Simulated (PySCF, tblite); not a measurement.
**C3H12GeSi: geometry, infrared bands and NMR shifts**

Aim: predict the infrared bands and NMR shifts of C3H12GeSi (`C[C](C)([SiH3])[GeH3]`).

The runs use tblite 0.8.0 and PySCF 2.14.0, with density-fitted response routines of our own; the level of theory stands in each step. All values are computed, except where a source is named. Atoms are numbered from 0 throughout.

### 1 The molecule as given

17 atoms, charge 0, multiplicity 1; geometry from: force field or distance geometry start.

Bonds of the start (Å): C0–C1 1.52, C1–C2 1.51, C1–Si3 1.85, C1–Ge4 1.94, C0–H5 1.13, C0–H6 1.10, C0–H7 1.12, C2–H8 1.12, C2–H9 1.12, C2–H10 1.10, Si3–H11 1.48, Si3–H12 1.47, Si3–H13 1.46, Ge4–H14 1.54, Ge4–H15 1.55, Ge4–H16 1.57.

### 2 Relaxing the molecule with GFN2-xTB

The job: settings as JSON, then the geometry in Å.

```
{"job": {"kind": "relax", "xc": "GFN2-xTB", "basis": "xTB"}, "charge": 0, "multiplicity": 1}
C     -0.668900     0.354900     1.350900
C     -0.073200    -0.160700     0.045900
C     -0.632300    -1.519000    -0.299400
Si     1.761300    -0.144900     0.261300
Ge    -0.512000     1.168500    -1.295500
H     -1.739700     0.600500     1.094900
H     -0.593000    -0.375800     2.164700
H     -0.135500     1.307400     1.612900
H     -1.498300    -1.733700     0.380800
H     -1.071700    -1.509700    -1.333800
H      0.076100    -2.340900    -0.150100
H      2.129000    -0.022900     1.688500
H      2.254300     1.087000    -0.368100
H      2.464600    -1.285900    -0.318300
H     -1.055200     0.453100    -2.548500
H     -1.518800     2.172100    -0.678400
H      0.806400     1.962100    -1.617800
```

The run is started by

```
$ OMP_NUM_THREADS=1 python probes_run.py task.json out
```

This one command runs all jobs of the session in turn.

The program printed:

```text
step      E/eV     max force
  0    -439.39878    1.880
  1    -439.56569    0.883
  2    -439.65680    0.573
  3    -439.69837    0.491
  4    -439.74800    0.577
  5    -439.77328    0.443
  6    -439.79692    0.358
  7    -439.81600    0.436
  8    -439.83647    0.531
  9    -439.85050    0.440
 10    -439.85951    0.222
 11    -439.86617    0.296
 12    -439.87235    0.258
 13    -439.87743    0.199
 14    -439.88129    0.133
 15    -439.88478    0.161
 16    -439.88888    0.202
 17    -439.89384    0.208
 18    -439.89874    0.166
 19    -439.90259    0.136
 20    -439.90571    0.141
 21    -439.90876    0.152
 22    -439.91191    0.153
 23    -439.91462    0.142
 24    -439.91667    0.127
 25    -439.91868    0.124
 26    -439.92160    0.163
 27    -439.92629    0.215
 28    -439.93277    0.254
 29    -439.93955    0.248
 30    -439.94743    0.259
 31    -439.95630    0.277
 32    -439.96765    0.299
 33    -439.98191    0.412
 34    -439.99230    0.403
 35    -440.00104    0.633
 36    -440.01609    0.215
 37    -440.02255    0.178
 38    -440.03626    0.250
 39    -440.04463    0.245
 40    -440.05853    0.251
 41    -440.06607    0.259
 42    -440.07035    0.238
 43    -440.07585    0.195
 44    -440.08382    0.161
 45    -440.08711    0.188
 46    -440.09326    0.170
 47    -440.09717    0.173
 48    -440.10057    0.128
 49    -440.10265    0.108
 50    -440.10468    0.104
 51    -440.10665    0.113
 52    -440.10827    0.114
 53    -440.10953    0.088
 54    -440.11059    0.079
 55    -440.11185    0.081
 56    -440.11314    0.104
 57    -440.11523    0.122
 58    -440.11704    0.119
 59    -440.11825    0.065
 60    -440.11889    0.066
 61    -440.11956    0.062
 62    -440.12067    0.105
 63    -440.12229    0.129
 64    -440.12421    0.111
 65    -440.12626    0.109
 66    -440.12868    0.151
 67    -440.13195    0.168
 68    -440.13634    0.202
 69    -440.14091    0.151
 70    -440.14418    0.107
 71    -440.14638    0.129
 72    -440.14847    0.130
 73    -440.14990    0.124
 74    -440.15259    0.104
 75    -440.15484    0.123
 76    -440.15629    0.090
 77    -440.15779    0.083
 78    -440.15919    0.082
 79    -440.16043    0.086
 80    -440.16142    0.082
 81    -440.16250    0.077
 82    -440.16369    0.086
 83    -440.16474    0.067
 84    -440.16559    0.064
 85    -440.16632    0.063
 86    -440.16701    0.075
 87    -440.16759    0.064
 88    -440.16804    0.047
 89    -440.16846    0.049
 90    -440.16894    0.066
 91    -440.16960    0.086
 92    -440.17054    0.083
 93    -440.17143    0.054
 94    -440.17195    0.048
 95    -440.17244    0.049
 96    -440.17305    0.052
 97    -440.17378    0.052
 98    -440.17440    0.052
 99    -440.17480    0.045
100    -440.17507    0.031
101    -440.17525    0.027
102    -440.17544    0.030
103    -440.17571    0.042
104    -440.17606    0.052
105    -440.17647    0.058
106    -440.17694    0.057
107    -440.17746    0.055
108    -440.17795    0.048
109    -440.17838    0.048
110    -440.17869    0.036
111    -440.17890    0.025
112    -440.17900    0.023
113    -440.17920    0.035
114    -440.17938    0.037
115    -440.17956    0.032
116    -440.17968    0.033
117    -440.17977    0.025
118    -440.17986    0.026
119    -440.17997    0.033
120    -440.18012    0.031
121    -440.18033    0.046
122    -440.18058    0.049
123    -440.18084    0.047
124    -440.18105    0.037
125    -440.18117    0.022
126    -440.18127    0.019
127    -440.18135    0.020
128    -440.18143    0.023
129    -440.18151    0.021
130    -440.18158    0.025
131    -440.18168    0.022
132    -440.18180    0.028
133    -440.18193    0.036
134    -440.18206    0.034
135    -440.18217    0.033
136    -440.18226    0.033
137    -440.18233    0.020
138    -440.18238    0.018
139    -440.18241    0.016
140    -440.18244    0.015
141    -440.18247    0.012
142    -440.18248    0.010
143    -440.18249    0.006
```

Relaxation path: (not every step is listed)

| step | energy from step 0 (eV) | largest force (eV/Å) |
| --- | --- | --- |
| 0 | 0.0000 | 1.8800 |
| 1 | -0.1669 | 0.8826 |
| 2 | -0.2580 | 0.5729 |
| 3 | -0.2996 | 0.4910 |
| 4 | -0.3492 | 0.5768 |
| 5 | -0.3745 | 0.4431 |
| 6 | -0.3981 | 0.3576 |
| 7 | -0.4172 | 0.4361 |
| 8 | -0.4377 | 0.5312 |
| 21 | -0.5100 | 0.1520 |
| 34 | -0.5935 | 0.4033 |
| 47 | -0.6984 | 0.1731 |
| 60 | -0.7201 | 0.0659 |
| 73 | -0.7511 | 0.1241 |
| 86 | -0.7682 | 0.0747 |
| 99 | -0.7760 | 0.0448 |
| 112 | -0.7802 | 0.0235 |
| 125 | -0.7824 | 0.0221 |
| 138 | -0.7836 | 0.0175 |
| 139 | -0.7836 | 0.0162 |
| 140 | -0.7837 | 0.0149 |
| 141 | -0.7837 | 0.0121 |
| 142 | -0.7837 | 0.0104 |
| 143 | -0.7837 | 0.0058 |

Close pairs (by a distance rule), those that changed most:

| bond | before (Å) | after (Å) | change (Å) |
| --- | --- | --- | --- |
| Ge4–H16 | 1.572 | 1.499 | -0.073 |
| C1–Si3 | 1.847 | 1.909 | +0.062 |
| C1–Ge4 | 1.939 | 1.994 | +0.055 |
| Ge4–H15 | 1.550 | 1.505 | -0.045 |
| Ge4–H14 | 1.542 | 1.499 | -0.042 |
| C0–H5 | 1.128 | 1.092 | -0.036 |
| C2–H9 | 1.124 | 1.090 | -0.034 |
| C0–H7 | 1.123 | 1.090 | -0.033 |

The final coordinates are the input of the step that follows.

### 3 Vibrational analysis with GFN2-xTB

The job: settings as JSON, then the geometry in Å.

```
{"job": {"kind": "ir", "xc": "GFN2-xTB", "basis": "xTB"}, "charge": 0, "multiplicity": 1}
C     -0.534734     0.538188     1.419581
C     -0.053903    -0.080635     0.110100
C     -0.728128    -1.435084    -0.089743
Si     1.844681    -0.278696     0.123977
Ge    -0.577838     1.124694    -1.388844
H     -1.619781     0.662865     1.411042
H     -0.276859    -0.095240     2.268865
H     -0.083314     1.517538     1.577451
H     -1.814688    -1.326417    -0.111691
H     -0.415286    -1.892113    -1.028347
H     -0.476260    -2.119045     0.721417
H      2.203964    -1.167646     1.232764
H      2.469609     1.032168     0.314405
H      2.281817    -0.866503    -1.144289
H     -0.174398     0.593281    -2.731549
H     -2.070624     1.310312    -1.432390
H      0.018744     2.494362    -1.262658
```

The program printed:

```text
mode    cm-1     km/mol
  1     123.5      0.01
  2     134.4      0.07
  3     140.2      0.08
  4     196.6      0.17
  5     244.1      0.04
  6     244.5      1.11
  7     251.6      0.56
  8     271.8      0.94
  9     328.7      0.75
 10     459.2      9.66
 11     469.3     31.28
 12     485.5     35.28
 13     551.5    106.81
 14     574.1     63.91
 15     723.1     26.46
 16     766.1    386.74
 17     776.0    477.06
 18     777.8    154.60
 19     800.4    284.88
 20     857.7    116.55
 21     860.9    130.32
 22     947.8     17.18
 23     973.7      0.00
 24    1027.2      0.18
 25    1135.9      3.06
 26    1153.7      5.78
 27    1189.0      1.81
 28    1411.9      2.87
 29    1424.9      0.95
 30    1492.0      0.02
 31    1503.2      3.73
 32    1505.7      2.05
 33    1512.7      3.98
 34    1924.8    204.47
 35    2019.8    471.06
 36    2044.2    454.35
 37    2242.0    295.51
 38    2246.8    217.26
 39    2249.4    448.46
 40    2963.2      0.10
 41    2966.2     90.87
 42    2986.7      2.12
 43    2992.4    104.48
 44    3000.9     22.60
 45    3001.3     29.73
```

Which atoms move in the most intense modes:

| cm⁻¹ | km/mol | atoms |
| --- | --- | --- |
| 766 | 386.7 | H12 22 %, H13 22 %, H16 16 %, H14 16 % |
| 776 | 477.1 | H12 40 %, H13 26 %, H11 17 % |
| 800 | 284.9 | H11 19 %, H13 18 %, H12 18 %, H15 13 % |
| 2020 | 471.1 | H15 46 %, H14 27 %, H16 26 % |
| 2044 | 454.4 | H16 50 %, H14 48 % |
| 2242 | 295.5 | H11 96 % |
| 2247 | 217.3 | H12 51 %, H13 45 % |
| 2249 | 448.5 | H13 51 %, H12 45 % |

### 4 NMR shieldings: PBE0/pcSseg-1

Settings changed since step 3:

```diff
@@ -1,2 +1,2 @@
-{"job": {"kind": "ir", "xc": "GFN2-xTB", "basis": "xTB"}, "charge": 0, "multiplicity": 1}
+{"job": {"kind": "nmr", "xc": "PBE0", "basis": "pcSseg-1"}, "charge": 0, "multiplicity": 1}
 C     -0.534734     0.538188     1.419581
```

Method: GIAO PBE0/pcSseg-1 NMR shielding, non-relativistic, gas phase.

The program printed:

```text
coarse grid: 59032 points
cycle   1  E = -2487.1657915029  dE = -5.455e-01  |g| = 8.915e-01  |ddm| = 3.580e+00
cycle   2  E = -2487.1294659671  dE =  3.633e-02  |g| = 9.240e-01  |ddm| = 9.869e-01
cycle   3  E = -2487.2285892076  dE = -9.912e-02  |g| = 1.240e-01  |ddm| = 6.814e-01
cycle   4  E = -2487.2317259503  dE = -3.137e-03  |g| = 5.262e-02  |ddm| = 1.598e-01
cycle   5  E = -2487.2323514121  dE = -6.255e-04  |g| = 5.823e-03  |ddm| = 5.102e-02
cycle   6  E = -2487.2323593633  dE = -7.951e-06  |g| = 1.170e-03  |ddm| = 8.970e-03
final grid: 123056 points
cycle   7  E = -2487.2323873179  dE = -1.682e-07  |g| = 1.026e-03  |ddm| = 3.764e-03
cycle   8  E = -2487.2323873309  dE = -1.295e-08  |g| = 1.120e-03  |ddm| = 2.884e-03
cycle   9  E = -2487.2323876169  dE = -2.860e-07  |g| = 1.623e-04  |ddm| = 1.299e-03
cycle  10  E = -2487.2323876201  dE = -3.217e-09  |g| = 1.272e-05  |ddm| = 1.373e-04
cycle  11  E = -2487.2323876201  dE = -2.910e-11  |g| = 4.797e-06  |ddm| = 1.537e-05
converged SCF energy = -2487.2323876201

GIAO shielding tensors (ppm)
atom      isotropic    diamagn.    paramagn.     s11        s22        s33       span
  0 C      160.168     247.264     -87.095    146.703    147.921    185.881     39.178
  1 C      176.392     249.177     -72.785    166.576    180.247    182.353     15.777
  2 C      160.217     247.216     -86.999    146.795    147.939    185.919     39.124
  3 Si     402.551     880.895    -478.343    360.488    372.021    475.145    114.657
  4 Ge    1522.315    2757.185   -1234.871   1406.397   1447.530   1713.016    306.620
  5 H       30.319      30.983      -0.664     25.477     28.577     36.902     11.425
  6 H       30.462      30.836      -0.375     25.929     27.849     37.608     11.679
  7 H       30.191      31.071      -0.879     25.728     27.726     37.120     11.392
  8 H       30.319      30.967      -0.648     25.469     28.576     36.913     11.444
  9 H       30.191      31.053      -0.862     25.735     27.705     37.131     11.396
 10 H       30.460      30.827      -0.367     25.932     27.851     37.597     11.665
 11 H       27.974      30.072      -2.098     24.628     25.711     33.582      8.954
 12 H       27.768      30.157      -2.389     24.010     26.015     33.279      9.270
 13 H       27.769      30.158      -2.390     24.013     26.015     33.279      9.266
 14 H       28.085      30.387      -2.302     21.380     23.220     39.655     18.275
 15 H       28.243      30.266      -2.022     21.878     23.364     39.488     17.610
 16 H       28.092      30.400      -2.307     21.389     23.246     39.642     18.252
```

It took 61 s on 1 thread of Arm Neoverse N1, shared host; peak memory 0.96 GiB.

Shifts follow as δ = σ(reference) − σ, with reference shieldings (ppm) from runs at the same level and on the same kind of geometry: 1H TMS 31.72, 13C TMS 186.9, 29Si TMS 349.2, 73Ge GeMe4 1331. The references are single molecules in the gas phase. Atoms listed in one row are averaged.

| atoms | environment | σ (ppm) | δ (ppm) |
| --- | --- | --- | --- |
| C0, C2 | methyl carbon | 160.2 | 26.7 |
| C1 | fully substituted sp3 carbon bonded to Ge and Si | 176.4 | 10.5 |
| H11, H12, H13 | hydrogen on a silicon bonded to C | 27.84 | 3.88 |
| H14, H15, H16 | hydrogen on a germanium bonded to C | 28.14 | 3.58 |
| H5, H6, H7, H8, H9, H10 | hydrogen on a methyl carbon | 30.32 | 1.39 |
| Si3 | silicon bonded to C, 3 H | 402.6 | -53.4 |
| Ge4 | germanium bonded to C, 3 H | 1522 | -191 |

Charges from the same density, by scheme (e):

| atoms | Mulliken | IAO | Hirshfeld | ESP fit |
| --- | --- | --- | --- | --- |
| C0, C2 | -0.17 | -0.41 | -0.12 | -0.51 |
| C1 | -0.95 | -0.41 | -0.12 | 0.22 |
| Si3 | 0.53 | 0.58 | 0.30 | 0.29 |
| Ge4 | 0.27 | 0.44 | 0.29 | 0.15 |

Mayer bond orders: C0–C1 0.99, C1–C2 0.99, C1–Si3 0.86, C1–Ge4 0.88.

The fields below are evaluated on a grid from the run's orbitals.

Frontier orbitals at PBE0/pcSseg-1, with the share of their density that lies nearest to each atom:

| orbital | energy (eV) | lies on |
| --- | --- | --- |
| HOMO | -7.75 | C1 36 %; Ge4 12 %; Si3 10 % |
| LUMO | 0.51 | H11, H12, H13 about 11 % each; Si3 9 %; C1 7 % |

ELF in a plane through or near 5 of the atoms.

Values, 10 rows by 14 columns:
```
0.00 0.00 0.00 0.00 0.00 0.00 0.00 0.00 0.00 0.00 0.00 0.00 0.00 0.00
0.00 0.00 0.00 0.00 0.04 0.27 0.11 0.00 0.00 0.00 0.00 0.00 0.00 0.00
0.00 0.00 0.00 0.01 0.83 1.00 0.97 0.03 0.13 0.87 0.67 0.04 0.00 0.00
0.00 0.00 0.01 0.05 0.77 1.00 0.95 0.02 0.83 1.00 1.00 0.37 0.00 0.00
0.00 0.00 0.18 0.51 0.26 0.24 0.10 0.05 0.26 0.75 0.49 0.08 0.01 0.00
0.00 0.00 0.03 0.16 0.01 0.06 0.47 0.58 0.05 0.08 0.39 0.43 0.02 0.00
0.00 0.00 0.00 0.00 0.47 0.99 0.48 0.24 0.78 0.02 0.18 0.24 0.00 0.00
0.00 0.00 0.00 0.00 0.55 0.99 0.50 0.95 1.00 0.30 0.00 0.00 0.00 0.00
0.00 0.00 0.00 0.00 0.00 0.01 0.01 0.07 0.12 0.00 0.00 0.00 0.00 0.00
0.00 0.00 0.00 0.00 0.00 0.00 0.00 0.00 0.00 0.00 0.00 0.00 0.00 0.00
```
The map spans 10.8 Å across and 9.3 Å up, centred on the molecule. Atoms in the plane (x, y in Å): C0 (-0.2, -1.0), H5 (0.6, -1.8), H6 (-1.2, -1.5), H12 (-1.3, 2.1), H16 (2.0, 1.6).

On the surface of density 0.002 e/bohr³ the electrostatic potential runs from -0.05 to 0.82 V.

### 5 Summary of results

| quantity | value |
| --- | --- |
| strongest single infrared mode (GFN2-xTB) | 776 cm⁻¹, 477 km/mol |
| zero-point energy (GFN2-xTB) | 80.0 kcal/mol |
| 13C shifts against TMS (PBE0/pcSseg-1, means over atoms taken as alike) | 26.7, 10.5 ppm |
| 1H shifts against TMS (PBE0/pcSseg-1, means over atoms taken as alike) | 3.88, 3.58, 1.39 ppm |
| 29Si shifts against TMS (PBE0/pcSseg-1) | -53.4 ppm |
| 73Ge shifts against GeMe4 (PBE0/pcSseg-1) | -191 ppm |
| surface potential, least and greatest | -0.05 V and 0.82 V |

**Reading.** Relaxing lowered the energy by 0.784 eV in 143 steps; the close pair that moved most is Ge4–H16, from 1.572 to 1.499 Å. No mode is imaginary among the 45: a minimum at this level. GFN2-xTB is a fitted tight-binding method: band positions and strengths are rough. Its intensities can rank the bands wrongly. At PBE0/pcSseg-1: Shielding is most anisotropic at Ge4 (span 307 ppm, paramagnetic term -1235 ppm). Spin-orbit coupling is left out, which matters for shieldings and couplings at and beside the heavy atoms.
